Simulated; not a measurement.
**NClO (nitrosyl chloride) at CCSD/STO-3G**

Aim: the electronic atomisation energy of NClO (nitrosyl chloride) at CCSD/STO-3G, from 4 runs. 

The calculation is run with an electronic-structure code.

51 further runs of the same task are left out: 3 that didn't finish, 48 set aside as unsound or not needed.

**1. The structure to begin with**

The species is NClO (3 atoms), meant as a singlet with charge 0. As SMILES, `O=NCl`. Geometry: relaxed at GFN2-xTB.

Bond lengths: O1–N2 1.163 Å, N2–Cl3 1.793 Å. Angles: O1–N2–Cl3 115.6°.

**2. The energy at CCSD/STO-3G**

in.yaml

```yaml
crystal:
  periodic: [false, false, false]
  atoms:
    - {symbol: O, position_ang: [0.995450, -0.326040, 0.512650]}
    - {symbol: N, position_ang: [0.005860, -0.551390, -0.056070]}
    - {symbol: Cl, position_ang: [-1.001310, 0.877440, -0.456580]}
basis:
  gaussian: {orbitals: STO-3G}
total_charge: 0
correlation: {method: ccsd, frozen_orbitals: {Cl: 5, "N": 1, O: 1}}
accuracy: high
scf: {omitted_lower_state_checks: [cluster_reference, increment]}
```

Run with:

```
dft run in.yaml --threads 1 --pin off --max-ram 2610MiB --events-out events.jsonl --progress --plain --runs-dir runs
```

Output:

```text
Warning: RAYON_NUM_THREADS=1 ignored (pool sized by the plan → 1); use --threads N
Functional definition: HF
  name "HF"
  exchange = exact_x
  correlation = 0
these checks for a lower state are left out or cut short: cluster_reference, increment
328 factors; integrals over basis functions are off by at most 3.2e-8 eV
mean field evaluation 1: about -15836.1807 eV, gradient 2.4e1 eV
mean field evaluation 2: about -15836.3012 eV, gradient 2.4e1 eV
mean field evaluation 4: about -15838.7561 eV, gradient 2.8e0 eV
mean field evaluation 8: about -15838.8422 eV, gradient 2.8e-2 eV
mean field evaluation 16: about -15838.8366 eV, gradient 1.4e-8 eV
mean field -15838.83660605 eV, -582.0665093234 hartree, gradient 1.4e-8 eV, S^2 0.000000; 0 other end points of the search recorded, 0 dependent functions left out; unrestricted orbitals would lower it
7 core orbitals not correlated: weight in the atoms' cores, before any rotation towards them, 1.000 or more for the frozen orbitals, at most 0.000 for the correlated occupied ones
reference -15838.83660605 eV, -582.0665093234 hartree; 9, 9 occupied and 3, 3 virtual orbitals, 328 factors
second order -3.90025058 eV of doubles, -0.00000000 eV of singles
cycle   1  -4.04444189 eV  change   -1.4e-1 eV  update   9.6e-2
cycle   2  -4.27214393 eV  change   -2.3e-1 eV  update   3.4e-2
cycle   3  -4.36004551 eV  change   -8.8e-2 eV  update   2.0e-2
cycle   4  -4.36464459 eV  change   -4.6e-3 eV  update   4.5e-3
cycle   5  -4.36482148 eV  change   -1.8e-4 eV  update   1.7e-3
cycle   6  -4.36411477 eV  change    7.1e-4 eV  update   7.6e-4
cycle   7  -4.36337896 eV  change    7.4e-4 eV  update   3.4e-4
cycle   8  -4.36341398 eV  change   -3.5e-5 eV  update   1.4e-4
cycle   9  -4.36347970 eV  change   -6.6e-5 eV  update   5.3e-5
cycle  10  -4.36346277 eV  change    1.7e-5 eV  update   1.9e-5
cycle  11  -4.36347622 eV  change   -1.3e-5 eV  update   8.3e-6
cycle  12  -4.36347727 eV  change   -1.1e-6 eV  update   3.3e-6
cycle  13  -4.36348242 eV  change   -5.1e-6 eV  update   1.4e-6
cycle  14  -4.36348193 eV  change    4.8e-7 eV  update   4.6e-7
cycle  15  -4.36348137 eV  change    5.6e-7 eV  update   1.3e-7
cycle  16  -4.36348137 eV  change   -1.6e-9 eV  update   4.5e-8
cycle  17  -4.36348148 eV  change   -1.0e-7 eV  update   2.3e-8
cycle  18  -4.36348052 eV  change    9.5e-7 eV  update   9.9e-8
cycle  19  -4.36348051 eV  change    1.7e-8 eV  update   3.4e-8
cycle  20  -4.36348044 eV  change    7.0e-8 eV  update   1.5e-8
cycle  21  -4.36348043 eV  change    1.0e-8 eV  update   4.8e-9
cycle  22  -4.36348043 eV  change   -2.9e-9 eV  update   1.7e-9
cycle  23  -4.36348043 eV  change    1.1e-9 eV  update  6.5e-10
Total energy: -15843.20008648 eV, -582.2268642716 hartree
Checks for a lower state left out: cluster_reference, increment
```

Wall time 0.2 s (1 thread of Arm Neoverse V1, shared host).

**3. The Cl atom, same level**

job.yaml

```yaml
crystal:
  periodic: [false, false, false]
  atoms:
    - {symbol: Cl, position_ang: [0.000000, 0.000000, 0.000000]}
basis:
  gaussian:
    orbitals: STO-3G
magnetization:
  spin_polarized: true
  initial_magnetization: 1
correlation:
  method: ccsd
  frozen_orbitals: {Cl: 5}
accuracy: high
scf:
  omitted_lower_state_checks: [cluster_reference, increment]
```

Run the same way, it converges to -454.54219 Eh (log not shown).

**4. The N atom, same level**

run.yaml

```yaml
basis:
  gaussian:
    orbitals: STO-3G
crystal:
  periodic: [false, false, false]
  atoms:
    - {symbol: N, position_ang: [0.000000, 0.000000, 0.000000]}
scf:
  omitted_lower_state_checks: [cluster_reference, increment]
accuracy: high
magnetization:
  spin_polarized: true
  initial_magnetization: 3
correlation:
  method: ccsd
  frozen_orbitals: {"N": 1}
```

Run the same way, it converges to -53.71901 Eh (log not shown).

**5. The O atom at the same level**

molecule.yaml

```yaml
crystal:
  periodic: [false, false, false]
  atoms:
    - symbol: O
      position_ang: [0.000000, 0.000000, 0.000000]
basis:
  gaussian: {orbitals: STO-3G}
magnetization: {spin_polarized: true, initial_magnetization: 2}
correlation: {method: ccsd, frozen_orbitals: {O: 1}}
accuracy: high
scf: {omitted_lower_state_checks: [cluster_reference, increment]}
```

Run the same way, it converges to -73.80415 Eh (log not shown).

**6. Results**

Level: CCSD/STO-3G, 7 core orbitals frozen.

```
                                             quantity          value
                               molecule: total energy  -582.22686 Eh
molecule: correlation energy (7 core orbitals frozen)     -160.4 mEh
                              molecule: T1 diagnostic          0.019
                                Cl atom: total energy  -454.54219 Eh
 Cl atom: correlation energy (5 core orbitals frozen)        0.0 mEh
           Cl atom: ⟨S²⟩ of the reference determinant          0.750
                               Cl atom: T1 diagnostic          0.000
                                 N atom: total energy   -53.71901 Eh
   N atom: correlation energy (1 core orbital frozen)        0.0 mEh
            N atom: ⟨S²⟩ of the reference determinant          3.750
                                N atom: T1 diagnostic          0.000
                                 O atom: total energy   -73.80415 Eh
   O atom: correlation energy (1 core orbital frozen)        0.0 mEh
            O atom: ⟨S²⟩ of the reference determinant          2.000
                                O atom: T1 diagnostic          0.000
                        electronic atomisation energy       4.395 eV
```

In words: Taking the molecule apart into free atoms costs 4.39 eV (101 kcal/mol), before zero-point energy and without spin-orbit coupling. In a minimal basis such a difference can be off by several eV, whatever the method. The restricted solution (molecule) is unstable to spin breaking: an unrestricted one lies lower.
